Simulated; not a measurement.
# V2F: one candidate structure, part 2 of 4

Aim: relax V2F from this start, cubic Laves (C15) type (Fd-3m, No. 227), and see where it ends.

DFT PBE, scalar-relativistic, plane waves, PAW. Earlier steps stand in the parts before.

## 3. A loose first relaxation

Contents of input.yaml:

```yaml
crystal:
  lattice:
    - [0.0, 3.3240334003, 3.3240334003]
    - [3.3240334003, 0.0, 3.3240334003]
    - [3.3240334003, 3.3240334003, 0.0]
  atoms:
    - { symbol: V, position: [0.625, 0.625, 0.625] }
    - { symbol: V, position: [0.125, 0.625, 0.625] }
    - { symbol: V, position: [0.625, 0.625, 0.125] }
    - { symbol: V, position: [0.625, 0.125, 0.625] }
    - { symbol: F, position: [0.0, 0.0, 0.0] }
    - { symbol: F, position: [0.25, 0.25, 0.25] }
basis:
  ecutwfc: 420
kpoints:
  mp_grid: { grid: [4, 4, 4] }
hamiltonian:
  xc: pbe
scf:
  occupations: { method: gaussian, width: 0.1 }
  lower_state_search: "off"
output:
  forces: true
  stress: true
  eigenvalues: true
relax:
  adjacent_minimum: "off"
  f_tol: 0.04
  max_steps: 70
  cell: { stress_tol: 0.4 }
```

On the command line:

```console
$ dft run input.yaml --threads 1 --pin off --max-ram 2560MiB --backend cpu --events-out ev --progress --plain --runs-dir out
```

Log:

```text
Warning: RAYON_NUM_THREADS=1 ignored (pool sized by the plan → 1); use --threads N
Engine: dft, x86_64-unknown-linux-gnu
Pseudopotentials: kind: paw
Pseudopotential: V, paw, valence charge 13, recommended cutoff 420 eV (normal), V.paw
Pseudopotential: F, paw, valence charge 7, recommended cutoff 420 eV (normal), F.paw
Functional definition: PBE
  parameter kappa = 0.804
  parameter beta = 0.06672455060314922
  exchange = pbe_x(kappa = kappa, mu = beta*pi^2/3)
  correlation = pbe_c(beta = beta)
Crystal: 6 atoms, lattice volume = 73.456 Å³
Basis set: ecut = 420 eV, 1459 PW (Γ), exchange–correlation on 64×64×64 points (8 copies of the dense FFT grid, shifted against one another)
Bands: 40, of which v1, the nominal top of the filled ones, is band 33 counted from 1 (32 counted from 0)
Symmetry: 48 space group operations
Space group: Fd-3m (ITA 227), of the structure as read, at distance tolerance 4.2e-5 Å
k-points: 8 of 64
Non-local potential: V, projectors of the file, l = 0: 3, l = 1: 2, l = 2: 3, l = 3: 1
Non-local potential: F, projectors of the file, l = 0: 2, l = 1: 2, l = 2: 1
PAW form: soft (Blöchl's): semilocal exchange-correlation on the pseudo side does not see the compensation charge
PAW one-centre angular grid: V, 590 points (default); XC on 64 Gauss nodes
PAW one-centre angular grid: F, 110 points (default); XC on 64 Gauss nodes
Initial density: superposition of atomic densities (neutral atoms: chi_scale 0, normalization atom), corrected by the library's trained network
Initial wavefunctions: pseudopotential atomic-orbital guess
Functional: x = pbe(κ = 0.804, μ = 0.2195149727645171), c = pbe(β = 0.06672455060314922)
SCF iter   1: F=—  HF=-13257.589907 eV  |F-HF|=—  |Δ(HF+E_count)|=         —  Δρ=2.14e-2  dr2=3.47e-1  ethr=1.77e-3  ⟨swp⟩=5.2  Hψ=1114  notcnv=0
preconditioner: auto → Kerker (q_TF=auto, 2.680 Å⁻¹)  [metal: Δε(μ)=0.114 eV  Ē_g=6.665 eV  σ=0.100 eV  W_gap=0.45  n_scr=26 (ndim 8)  ℏωp=25.3 eV  f_vac=0.000  D(μ)=6.83/eV (n_scr^D=64)]
SCF iter   2: F=—  HF=-13257.546555 eV  |F-HF|=—  |Δ(HF+E_count)|=   4.34e-2  Δρ=8.90e-3  dr2=6.94e-2  ethr=5.26e-4  ⟨swp⟩=2.0  Hψ=425  notcnv=0  defer=11
preconditioner: auto → Resta (q_TF=auto, 2.680 Å⁻¹)  ε∞=15.0  [insulator: Δε(μ)=0.152 eV  Ē_g=6.743 eV  σ=0.100 eV  W_gap=0.54  n_scr=26 (ndim 8)  ℏωp=25.3 eV  f_vac=0.000  D(μ)=6.92/eV (n_scr^D=88)  ε∞_Penn≈15.0]
SCF iter   3: F=—  HF=-13257.534278 eV  |F-HF|=—  |Δ(HF+E_count)|=   1.23e-2  Δρ=2.21e-3  dr2=5.96e-3  ethr=1.05e-4  ⟨swp⟩=2.0  Hψ=352  notcnv=0  defer=11
SCF iter   4: F=—  HF=-13257.533101 eV  |F-HF|=—  |Δ(HF+E_count)|=   1.18e-3  Δρ=6.89e-4  dr2=2.97e-4  ethr=9.02e-6  ⟨swp⟩=2.0  Hψ=423  notcnv=0  defer=11
SCF iter   5: F=—  HF=-13257.533083 eV  |F-HF|=—  |Δ(HF+E_count)|=   1.84e-5  Δρ=2.37e-4  dr2=3.44e-5  ethr=4.50e-7  ⟨swp⟩=2.0  Hψ=444  notcnv=0  defer=11
SCF iter   6: F=—  HF=-13257.533089 eV  |F-HF|=—  |Δ(HF+E_count)|=   5.90e-6  Δρ=5.83e-5  dr2=2.26e-6  ethr=5.21e-8  ⟨swp⟩=3.0  Hψ=607  notcnv=0  defer=11
SCF iter   7: F=-13257.533090 eV  HF=-13257.533090 eV  |F-HF|=1.10e-8  |Δ(HF+E_count)|=   8.47e-7  Δρ=1.35e-5  dr2=9.75e-8  ethr=1.52e-10  ⟨swp⟩=7.9  Hψ=1381  notcnv=0
SCF 1 converged in 7 iterations: F = -13257.533090 eV  dr2 = 9.75e-8
relax step   1: F+E_penalty+E_count = -13257.53308972 eV  Δ(F+E_penalty+E_count) = +0.000e0 eV  max|allowed force component| = 1.696e-17 eV/Å  Δτ_max = 0.0000 Å  P = +17.501 GPa  Ω = 73.456 Å³  (7 SCF iters, dr2 threshold 1.00e-7 eV, accepted)
Crystal: 6 atoms, lattice volume = 79.586 Å³
Basis set: ecut = 420 eV, 1471 PW (Γ), exchange–correlation on 64×64×64 points (8 copies of the dense FFT grid, shifted against one another)
Initial density: handed on by an earlier stage of this run
Initial wavefunctions: those handed on with the density
SCF iter   1: F=—  HF=-13258.439755 eV  |F-HF|=—  |Δ(HF+E_count)|=         —  Δρ=3.95e-2  dr2=2.13e0  ethr=3.10e-3  ⟨swp⟩=7.0  Hψ=1134  notcnv=0
preconditioner: auto → Resta (q_TF=auto, 2.644 Å⁻¹)  ε∞=27.0  [insulator: Δε(μ)=0.137 eV  Ē_g=4.469 eV  σ=0.100 eV  W_gap=0.64  n_scr=26 (ndim 8)  ℏωp=22.8 eV  f_vac=0.000  D(μ)=2.94/eV (n_scr^D=14)  ε∞_Penn≈27.0]
SCF iter   2: F=—  HF=-13258.117761 eV  |F-HF|=—  |Δ(HF+E_count)|=   3.22e-1  Δρ=1.50e-2  dr2=5.28e-1  ethr=3.10e-3  ⟨swp⟩=2.0  Hψ=426  notcnv=0  defer=6
preconditioner: auto → Kerker (q_TF=auto, 2.644 Å⁻¹)  [metal: Δε(μ)=0.106 eV  Ē_g=6.742 eV  σ=0.100 eV  W_gap=0.46  n_scr=26 (ndim 8)  ℏωp=24.3 eV  f_vac=0.000  D(μ)=5.58/eV (n_scr^D=58)]
SCF iter   3: F=—  HF=-13257.995845 eV  |F-HF|=—  |Δ(HF+E_count)|=   1.22e-1  Δρ=5.72e-3  dr2=6.17e-2  ethr=8.00e-4  ⟨swp⟩=2.0  Hψ=409  notcnv=0  defer=6
SCF iter   4: F=—  HF=-13257.979469 eV  |F-HF|=—  |Δ(HF+E_count)|=   1.64e-2  Δρ=1.91e-3  dr2=2.95e-3  ethr=9.35e-5  ⟨swp⟩=2.0  Hψ=460  notcnv=0  defer=7
SCF iter   5: F=—  HF=-13257.979655 eV  |F-HF|=—  |Δ(HF+E_count)|=   1.87e-4  Δρ=7.22e-4  dr2=2.81e-4  ethr=4.47e-6  ⟨swp⟩=2.1  Hψ=446  notcnv=0  defer=7
SCF iter   6: F=—  HF=-13257.979665 eV  |F-HF|=—  |Δ(HF+E_count)|=   9.07e-6  Δρ=1.77e-4  dr2=1.74e-5  ethr=4.26e-7  ⟨swp⟩=2.0  Hψ=539  notcnv=0  defer=7
SCF iter   7: F=—  HF=-13257.979687 eV  |F-HF|=—  |Δ(HF+E_count)|=   2.24e-5  Δρ=3.59e-5  dr2=8.51e-7  ethr=2.64e-8  ⟨swp⟩=2.0  Hψ=434  notcnv=0  defer=7
SCF iter   8: F=-13257.979688 eV  HF=-13257.979688 eV  |F-HF|=5.72e-8  |Δ(HF+E_count)|=   1.06e-6  Δρ=1.17e-5  dr2=7.20e-8  ethr=9.09e-10  ⟨swp⟩=7.9  Hψ=1255  notcnv=0
SCF 2 converged in 8 iterations: F = -13257.979688 eV  dr2 = 7.20e-8
relax step   2: F+E_penalty+E_count = -13257.97968798 eV  Δ(F+E_penalty+E_count) = -4.466e-1 eV  max|allowed force component| = 9.946e-17 eV/Å  Δτ_max = 0.0000 Å  P = +6.904 GPa  Ω = 79.586 Å³  energy of the carried Pulay correction = -1.524e-2 eV  (8 SCF iters, dr2 threshold 6.00e-7 eV, accepted)
Crystal: 6 atoms, lattice volume = 84.158 Å³
Basis set: ecut = 420 eV, 1639 PW (Γ), exchange–correlation on 64×64×64 points (8 copies of the dense FFT grid, shifted against one another)
iter 1 solved again at ethr=1.59e-3 eV; its pass at ethr=3.10e-3 eV (dr2=1.05e0 eV) is discarded
SCF iter   1: F=—  HF=-13258.284403 eV  |F-HF|=—  |Δ(HF+E_count)|=         —  Δρ=2.70e-2  dr2=1.05e0  ethr=1.59e-3  ⟨swp⟩=1.1  Hψ=1439  notcnv=0
preconditioner: auto → Kerker (q_TF=auto, 2.620 Å⁻¹)  [metal: Δε(μ)=0.129 eV  Ē_g=4.102 eV  σ=0.100 eV  W_gap=0.50  n_scr=26 (ndim 8)  ℏωp=22.2 eV  f_vac=0.000  D(μ)=4.96/eV (n_scr^D=58)]
SCF iter   2: F=—  HF=-13258.138034 eV  |F-HF|=—  |Δ(HF+E_count)|=   1.46e-1  Δρ=1.03e-2  dr2=2.67e-1  ethr=1.59e-3  ⟨swp⟩=2.0  Hψ=395  notcnv=0
SCF iter   3: F=—  HF=-13258.079588 eV  |F-HF|=—  |Δ(HF+E_count)|=   5.84e-2  Δρ=3.80e-3  dr2=3.78e-2  ethr=4.05e-4  ⟨swp⟩=2.0  Hψ=419  notcnv=0  defer=4
SCF iter   4: F=—  HF=-13258.069522 eV  |F-HF|=—  |Δ(HF+E_count)|=   1.01e-2  Δρ=1.40e-3  dr2=1.58e-3  ethr=5.72e-5  ⟨swp⟩=2.0  Hψ=418  notcnv=0  defer=4
SCF iter   5: F=—  HF=-13258.069636 eV  |F-HF|=—  |Δ(HF+E_count)|=   1.13e-4  Δρ=5.01e-4  dr2=1.42e-4  ethr=2.40e-6  ⟨swp⟩=2.0  Hψ=450  notcnv=0  defer=4
SCF iter   6: F=—  HF=-13258.069674 eV  |F-HF|=—  |Δ(HF+E_count)|=   3.84e-5  Δρ=1.54e-4  dr2=1.38e-5  ethr=2.15e-7  ⟨swp⟩=2.1  Hψ=549  notcnv=0  defer=5
SCF iter   7: F=—  HF=-13258.069683 eV  |F-HF|=—  |Δ(HF+E_count)|=   9.14e-6  Δρ=4.25e-5  dr2=1.16e-6  ethr=2.10e-8  ⟨swp⟩=2.0  Hψ=451  notcnv=0  defer=5
SCF iter   8: F=-13258.069684 eV  HF=-13258.069684 eV  |F-HF|=7.12e-8  |Δ(HF+E_count)|=   6.96e-7  Δρ=1.03e-5  dr2=6.05e-8  ethr=9.09e-10  ⟨swp⟩=7.5  Hψ=1232  notcnv=0
SCF 3 converged in 8 iterations: F = -13258.069684 eV  dr2 = 6.05e-8
relax step   3: F+E_penalty+E_count = -13258.06968404 eV  Δ(F+E_penalty+E_count) = -9.000e-2 eV  max|allowed force component| = 4.857e-17 eV/Å  Δτ_max = 0.0000 Å  P = +0.324 GPa  Ω = 84.158 Å³  energy of the carried Pulay correction = -2.584e-2 eV  (8 SCF iters, dr2 threshold 6.00e-7 eV, accepted)
Basis set: ecut = 420 eV, 1639 PW (Γ), exchange–correlation on 72×72×72 points (8 copies of the dense FFT grid, shifted against one another)
Initial wavefunctions: pseudopotential atomic-orbital guess (no wavefunctions were taken with the density)
iter 1 solved again at ethr=1.24e-6 eV; its pass at ethr=3.10e-3 eV (dr2=8.17e-4 eV) is discarded
SCF iter   1: F=—  HF=-13258.125453 eV  |F-HF|=—  |Δ(HF+E_count)|=         —  Δρ=1.76e-3  dr2=4.51e-4  ethr=1.24e-6  ⟨swp⟩=3.1  Hψ=1798  notcnv=0
preconditioner: auto → Kerker (q_TF=auto, 2.620 Å⁻¹)  [metal: Δε(μ)=0.090 eV  Ē_g=6.203 eV  σ=0.100 eV  W_gap=0.47  n_scr=26 (ndim 8)  ℏωp=23.6 eV  f_vac=0.000  D(μ)=5.22/eV (n_scr^D=58)]
SCF iter   2: F=—  HF=-13258.125973 eV  |F-HF|=—  |Δ(HF+E_count)|=   5.21e-4  Δρ=7.43e-4  dr2=6.04e-5  ethr=6.83e-7  ⟨swp⟩=2.0  Hψ=404  notcnv=0
SCF iter   3: F=—  HF=-13258.126197 eV  |F-HF|=—  |Δ(HF+E_count)|=   2.24e-4  Δρ=1.99e-4  dr2=8.64e-6  ethr=9.15e-8  ⟨swp⟩=2.0  Hψ=395  notcnv=0
SCF iter   4: F=—  HF=-13258.126216 eV  |F-HF|=—  |Δ(HF+E_count)|=   1.87e-5  Δρ=1.17e-5  dr2=9.04e-8  ethr=1.31e-8  ⟨swp⟩=2.0  Hψ=379  notcnv=0
SCF iter   5: F=—  HF=-13258.126219 eV  |F-HF|=—  |Δ(HF+E_count)|=   3.16e-6  Δρ=4.44e-6  dr2=1.69e-8  ethr=1.37e-10  ⟨swp⟩=2.1  Hψ=554  notcnv=0
SCF iter   6: F=-13258.126219 eV  HF=-13258.126219 eV  |F-HF|=2.84e-10  |Δ(HF+E_count)|=   6.20e-9  Δρ=1.06e-6  dr2=1.03e-9  ethr=5.82e-12  ⟨swp⟩=5.4  Hψ=1100  notcnv=0
SCF 4 converged in 6 iterations: F = -13258.126219 eV  dr2 = 1.03e-9
relax step   4: F+E_penalty+E_count = -13258.12621927 eV  Δ(F+E_penalty+E_count) = -5.654e-2 eV  max|allowed force component| = 7.864e-17 eV/Å  Δτ_max = 0.0000 Å  P = +1.431 GPa  Ω = 84.158 Å³  stress off target by 1.43e0 GPa  SCF on the basis re-selected at this cell (its energy is not comparable with the rows above)  (6 SCF iters)
basis re-selected at this cell: Δ(F+E_penalty+E_count) = -5.654e-2 eV, ΔP = +1.108 GPa vs the last step (what re-selecting the basis moved, of the pressure what is left beyond the Pulay correction that the steps carried, after the strain that the cell walked since its last selection, with what the two solves' SCF thresholds leave and, on support functions, any second-order correction that the steps lacked; it is no measure of the basis error at this ecutwfc). The dense FFT grid was sized anew with the basis: this SCF ran on 36×36×36 points, the steps before it on 32×32×32, so part of this shift can come from that change (see relax.cell in the input reference). This SCF's stress stands 1.43e0 GPa from its target on what of the cell is left free (relax.cell.stress_tol is 4.00e-1 GPa) and its largest allowed force component is 7.86e-17 eV/Å (relax.f_tol is 4.00e-2 eV/Å): not within both, so this SCF does not close the relaxation
Crystal: 6 atoms, lattice volume = 85.216 Å³
Basis set: ecut = 420 eV, 1687 PW (Γ), exchange–correlation on 72×72×72 points (8 copies of the dense FFT grid, shifted against one another)
iter 1 solved again at ethr=8.00e-5 eV; its pass at ethr=3.10e-3 eV (dr2=5.28e-2 eV) is discarded
SCF iter   1: F=—  HF=-13258.139577 eV  |F-HF|=—  |Δ(HF+E_count)|=         —  Δρ=6.14e-3  dr2=5.29e-2  ethr=8.00e-5  ⟨swp⟩=1.0  Hψ=1369  notcnv=0
preconditioner: auto → Resta (q_TF=auto, 2.615 Å⁻¹)  ε∞=15.2  [insulator: Δε(μ)=0.105 eV  Ē_g=6.220 eV  σ=0.100 eV  W_gap=0.54  n_scr=26 (ndim 8)  ℏωp=23.5 eV  f_vac=0.000  D(μ)=5.09/eV (n_scr^D=58)  ε∞_Penn≈15.2]
SCF iter   2: F=—  HF=-13258.132263 eV  |F-HF|=—  |Δ(HF+E_count)|=   7.31e-3  Δρ=2.23e-3  dr2=1.24e-2  ethr=8.00e-5  ⟨swp⟩=1.2  Hψ=325  notcnv=0
SCF iter   3: F=—  HF=-13258.129493 eV  |F-HF|=—  |Δ(HF+E_count)|=   2.77e-3  Δρ=7.20e-4  dr2=1.43e-3  ethr=1.88e-5  ⟨swp⟩=2.0  Hψ=366  notcnv=0
SCF iter   4: F=—  HF=-13258.129114 eV  |F-HF|=—  |Δ(HF+E_count)|=   3.80e-4  Δρ=2.55e-4  dr2=4.70e-5  ethr=2.16e-6  ⟨swp⟩=2.0  Hψ=430  notcnv=0
SCF iter   5: F=—  HF=-13258.129120 eV  |F-HF|=—  |Δ(HF+E_count)|=   5.93e-6  Δρ=1.05e-4  dr2=6.28e-6  ethr=7.12e-8  ⟨swp⟩=2.0  Hψ=457  notcnv=0
SCF iter   6: F=-13258.129120 eV  HF=-13258.129120 eV  |F-HF|=1.59e-7  |Δ(HF+E_count)|=   2.10e-7  Δρ=2.44e-5  dr2=3.71e-7  ethr=9.09e-10  ⟨swp⟩=3.8  Hψ=1337  notcnv=0
SCF 5 converged in 6 iterations: F = -13258.129120 eV  dr2 = 3.71e-7
relax step   5: F+E_penalty+E_count = -13258.12911987 eV  Δ(F+E_penalty+E_count) = -2.901e-3 eV  max|allowed force component| = 5.860e-17 eV/Å  Δτ_max = 0.0000 Å  P = +0.220 GPa  Ω = 85.216 Å³  energy of the carried Pulay correction = -2.519e-3 eV  (6 SCF iters, dr2 threshold 6.00e-7 eV, accepted)
iter 1 solved again at ethr=2.35e-7 eV; its pass at ethr=3.10e-3 eV (dr2=1.55e-4 eV) is discarded
SCF iter   1: F=—  HF=-13258.131895 eV  |F-HF|=—  |Δ(HF+E_count)|=         —  Δρ=1.57e-4  dr2=2.68e-6  ethr=2.35e-7  ⟨swp⟩=3.4  Hψ=1897  notcnv=0
preconditioner: auto → Kerker (q_TF=auto, 2.615 Å⁻¹)  [metal: Δε(μ)=0.093 eV  Ē_g=6.146 eV  σ=0.100 eV  W_gap=0.48  n_scr=26 (ndim 8)  ℏωp=23.5 eV  f_vac=0.000  D(μ)=5.09/eV (n_scr^D=58)]
SCF iter   2: F=—  HF=-13258.131932 eV  |F-HF|=—  |Δ(HF+E_count)|=   3.67e-5  Δρ=7.27e-5  dr2=4.64e-7  ethr=4.05e-9  ⟨swp⟩=2.0  Hψ=431  notcnv=0
SCF iter   3: F=—  HF=-13258.131947 eV  |F-HF|=—  |Δ(HF+E_count)|=   1.48e-5  Δρ=1.73e-5  dr2=6.16e-8  ethr=7.03e-10  ⟨swp⟩=2.0  Hψ=409  notcnv=0
SCF iter   4: F=—  HF=-13258.131948 eV  |F-HF|=—  |Δ(HF+E_count)|=   6.64e-7  Δρ=2.36e-6  dr2=4.79e-9  ethr=9.33e-11  ⟨swp⟩=2.0  Hψ=407  notcnv=0
iter 5 did not close the SCF: its close was put off for the readings that it lacked (scf_convergence_deferred on its scf_iter line)
SCF iter   5: F=-13258.131948 eV  HF=-13258.131948 eV  |F-HF|=3.40e-10  |Δ(HF+E_count)|=   8.79e-9  Δρ=6.44e-7  dr2=5.61e-10  ethr=7.26e-12  ⟨swp⟩=2.0  Hψ=437  notcnv=0
SCF iter   6: F=-13258.131948 eV  HF=-13258.131948 eV  |F-HF|=1.27e-11  |Δ(HF+E_count)|=  6.18e-11  Δρ=2.18e-7  dr2=8.11e-11  ethr=1.00e-12  ⟨swp⟩=2.8  Hψ=1047  notcnv=0
SCF 6 converged in 6 iterations: F = -13258.131948 eV  dr2 = 8.11e-11
relax step   6: F+E_penalty+E_count = -13258.13194763 eV  Δ(F+E_penalty+E_count) = -2.828e-3 eV  max|allowed force component| = 4.009e-17 eV/Å  Δτ_max = 0.0000 Å  P = +0.222 GPa  Ω = 85.216 Å³  stress off target by 2.22e-1 GPa  SCF on the basis re-selected at this cell (its energy is not comparable with the rows above)  (6 SCF iters)
basis re-selected at this cell: Δ(F+E_penalty+E_count) = -2.828e-3 eV, ΔP = +0.002 GPa vs the last step (what re-selecting the basis moved, of the pressure what is left beyond the Pulay correction that the steps carried, after the strain that the cell walked since its last selection, with what the two solves' SCF thresholds leave and, on support functions, any second-order correction that the steps lacked; it is no measure of the basis error at this ecutwfc). This SCF's stress stands 2.22e-1 GPa from its target on what of the cell is left free (relax.cell.stress_tol is 4.00e-1 GPa) and its largest allowed force component is 4.01e-17 eV/Å (relax.f_tol is 4.00e-2 eV/Å): within both
SCF converged after 6 iterations
Free energy (F): -13258.131948 eV
Harris-Foulkes:  -13258.131948 eV  (|F-HF|=1.27e-11)
Internal energy: -13258.106493 eV  (E = F + TS)
E sigma→0 (E₀):  -13258.119220 eV
Entropy (-TS):   -0.025455 eV (-4.242 meV/atom)
Fermi energy:    11.421033 eV
--- Per-component energies (eV) ---
  E_band       = -840.262310
  E_kinetic    = 1756.040330
  E_local      = -5722.940044  (includes V_loc(G=0)·N_el)
  E_nonlocal   = -18.422143
  E_hartree    = 2469.894223
  E_xc         = -674.860970
  E_vxc        = -857.212093  (∫ρ·V_xc dr)
  E_paw        = -4860.240953  (= ΣΔE_a)
  E_vpaw       = -937.522444  (= ΣTr[D̂ρ^β])
  E_aug_tail   = 0.005168  (compensation charges beyond the density's cutoff)
  E_ewald      = -6207.582105
  E_smearing   = -0.025455  (= −TS)
  E_closure    = -0.000000  (closes the sum)
  Σ components = -13258.131948   (vs F -13258.131948, Δ=0.00e0)
--- Forces (eV/Å), atoms counted from 1 ---
  atom   1  V      0.00000000    -0.00000000    -0.00000000
  atom   2  V     -0.00000000     0.00000000     0.00000000
  atom   3  V     -0.00000000     0.00000000    -0.00000000
  atom   4  V     -0.00000000    -0.00000000    -0.00000000
  atom   5  F     -0.00000000    -0.00000000    -0.00000000
  atom   6  F      0.00000000     0.00000000     0.00000000
  max |Σ_I F_I| component: 9.25e-18 eV/Å
--- Stress (GPa, compression-positive) ---
        0.221795       0.000000       0.000000
        0.000000       0.221795       0.000000
        0.000000       0.000000       0.221795
  P = ⅓ Tr σ = 0.2218 GPa (2.218 kbar)
--- Band table (eV; the first three rows and the last of 8) ---
  k-point 0: bands = ["-52.6306", "-52.3376", "-52.3376", "-52.3376", "-27.2048", "-26.7378", "-26.7378", "-26.7378", "-26.5873", "-26.5873", "-26.0720", "-26.0720", "-26.0720", "-25.6865", "-25.6865", "-25.6865", "-11.8779", "-11.5863", "5.8668", "5.8668", "5.8668", "6.4265", "6.7350", "6.7350", "6.7350", "9.0233", "9.0697", "9.0697", "9.0697", "10.1376", "10.1376", "11.2050", "11.2050", "11.2050", "13.3943", "13.3943", "13.3943", "13.6580", "13.6580", "13.7987"]
  k-point 1: bands = ["-52.6006", "-52.3690", "-52.3376", "-52.3376", "-27.0823", "-26.6903", "-26.6903", "-26.6858", "-26.5448", "-26.5448", "-26.1473", "-26.1473", "-26.0719", "-25.8808", "-25.7078", "-25.7078", "-11.8413", "-11.6177", "5.6797", "5.9123", "5.9123", "6.4000", "6.7234", "6.7234", "7.3073", "9.2466", "9.4332", "9.4332", "9.9073", "10.3968", "10.3968", "10.9164", "11.3102", "11.3102", "12.6563", "12.8631", "12.8631", "13.3578", "13.3889", "13.3889"]
  k-point 2: bands = ["-52.5586", "-52.4124", "-52.3377", "-52.3377", "-26.9702", "-26.6625", "-26.6625", "-26.4802", "-26.3904", "-26.3904", "-26.3184", "-26.3184", "-26.2182", "-26.0718", "-25.7255", "-25.7255", "-11.7924", "-11.6612", "5.3177", "5.9580", "5.9580", "6.7172", "6.7172", "6.8233", "7.9332", "9.6606", "9.7405", "9.7405", "10.6912", "10.9031", "11.2219", "11.2219", "11.5236", "11.5548", "11.5548", "12.1749", "12.1749", "12.2124", "12.2124", "12.2731"]
  k-point 7: bands = ["-52.4859", "-52.4859", "-52.3378", "-52.3378", "-26.6885", "-26.6885", "-26.5941", "-26.5941", "-26.3764", "-26.3764", "-26.3524", "-26.3524", "-26.1652", "-26.1652", "-25.8014", "-25.8014", "-11.7251", "-11.7251", "5.5725", "5.5725", "6.2725", "6.2725", "6.9433", "6.9433", "9.2052", "9.2052", "10.0374", "10.0374", "10.6728", "10.6728", "10.9670", "10.9670", "11.6762", "11.6762", "11.6866", "11.6866", "12.2596", "12.2596", "12.5566", "12.5566"]
--- Relaxed structure (4 steps of the walk, 4 accepted, 2 SCFs on fresh bases) ---
  F+E_penalty+E_count = -13258.13194763 eV   max|allowed force component| = 4.009e-17 eV/Å   (the final SCF, on the basis selected at the relaxed cell)
  cell:  # Å, volume = 85.2161 Å³
    - [-2.802454618092576e-34, 3.4927210377442566, 3.4927210377442566]
    - [3.4927210377442566, 1.7706417814312174e-33, 3.4927210377442566]
    - [3.4927210377442566, 3.4927210377442566, 6.369215041119474e-35]
  atoms:
    - { symbol: V, position: [0.6250000000000001, 0.6250000000000001, 0.6250000000000001] }
    - { symbol: V, position: [0.12499999999999989, 0.6250000000000001, 0.625] }
    - { symbol: V, position: [0.6250000000000001, 0.6250000000000001, 0.12499999999999989] }
    - { symbol: V, position: [0.6250000000000001, 0.12499999999999989, 0.625] }
    - { symbol: F, position: [9.661178849013794e-34, -8.920840173634448e-34, -4.02816718851878e-34] }
    - { symbol: F, position: [0.25, 0.25, 0.25] }
```

Wall time 21 s (1 thread of Intel Xeon Platinum 8259CL at 2.50GHz (Skylake/Cascade Lake), shared host); peak memory 0.42 GiB.

Step by step:

```
step  energy from step 1 (eV/cell)  largest force component (eV/Å)  pressure (GPa)  volume (Å³)
   1                        0.0000                          0.0000           17.50        73.46
   2                       -0.4466                          0.0000            6.90        79.59
   3                       -0.5366                          0.0000            0.32        84.16
   4                       -0.5931                          0.0000            1.43        84.16
   5                       -0.5960                          0.0000            0.22        85.22
   6                       -0.5989                          0.0000            0.22        85.22
```

Step 1 is the start. Steps 4, 6 each repeat the geometry before them on a plane-wave basis chosen anew, so the energy can jump there without any move.

Lengths and angles in the start's conventional setting:

|  | before | after | change |
| --- | --- | --- | --- |
| a (Å) | 6.648 | 6.985 | +5.1 % |
| b (Å) | 6.648 | 6.985 | +5.1 % |
| c (Å) | 6.648 | 6.985 | +5.1 % |
| volume (Å³/atom) | 12.24 | 14.20 | +16.0 % |
| shortest distance (Å) | 2.350 | 2.470 | +5.1 % |
| space group (0.01 Å) | Fd-3m | Fd-3m | same |

The run keeps the 48 symmetry operations of the start, so it could not have lowered the symmetry.

(Part 2 of 4 ends here.)
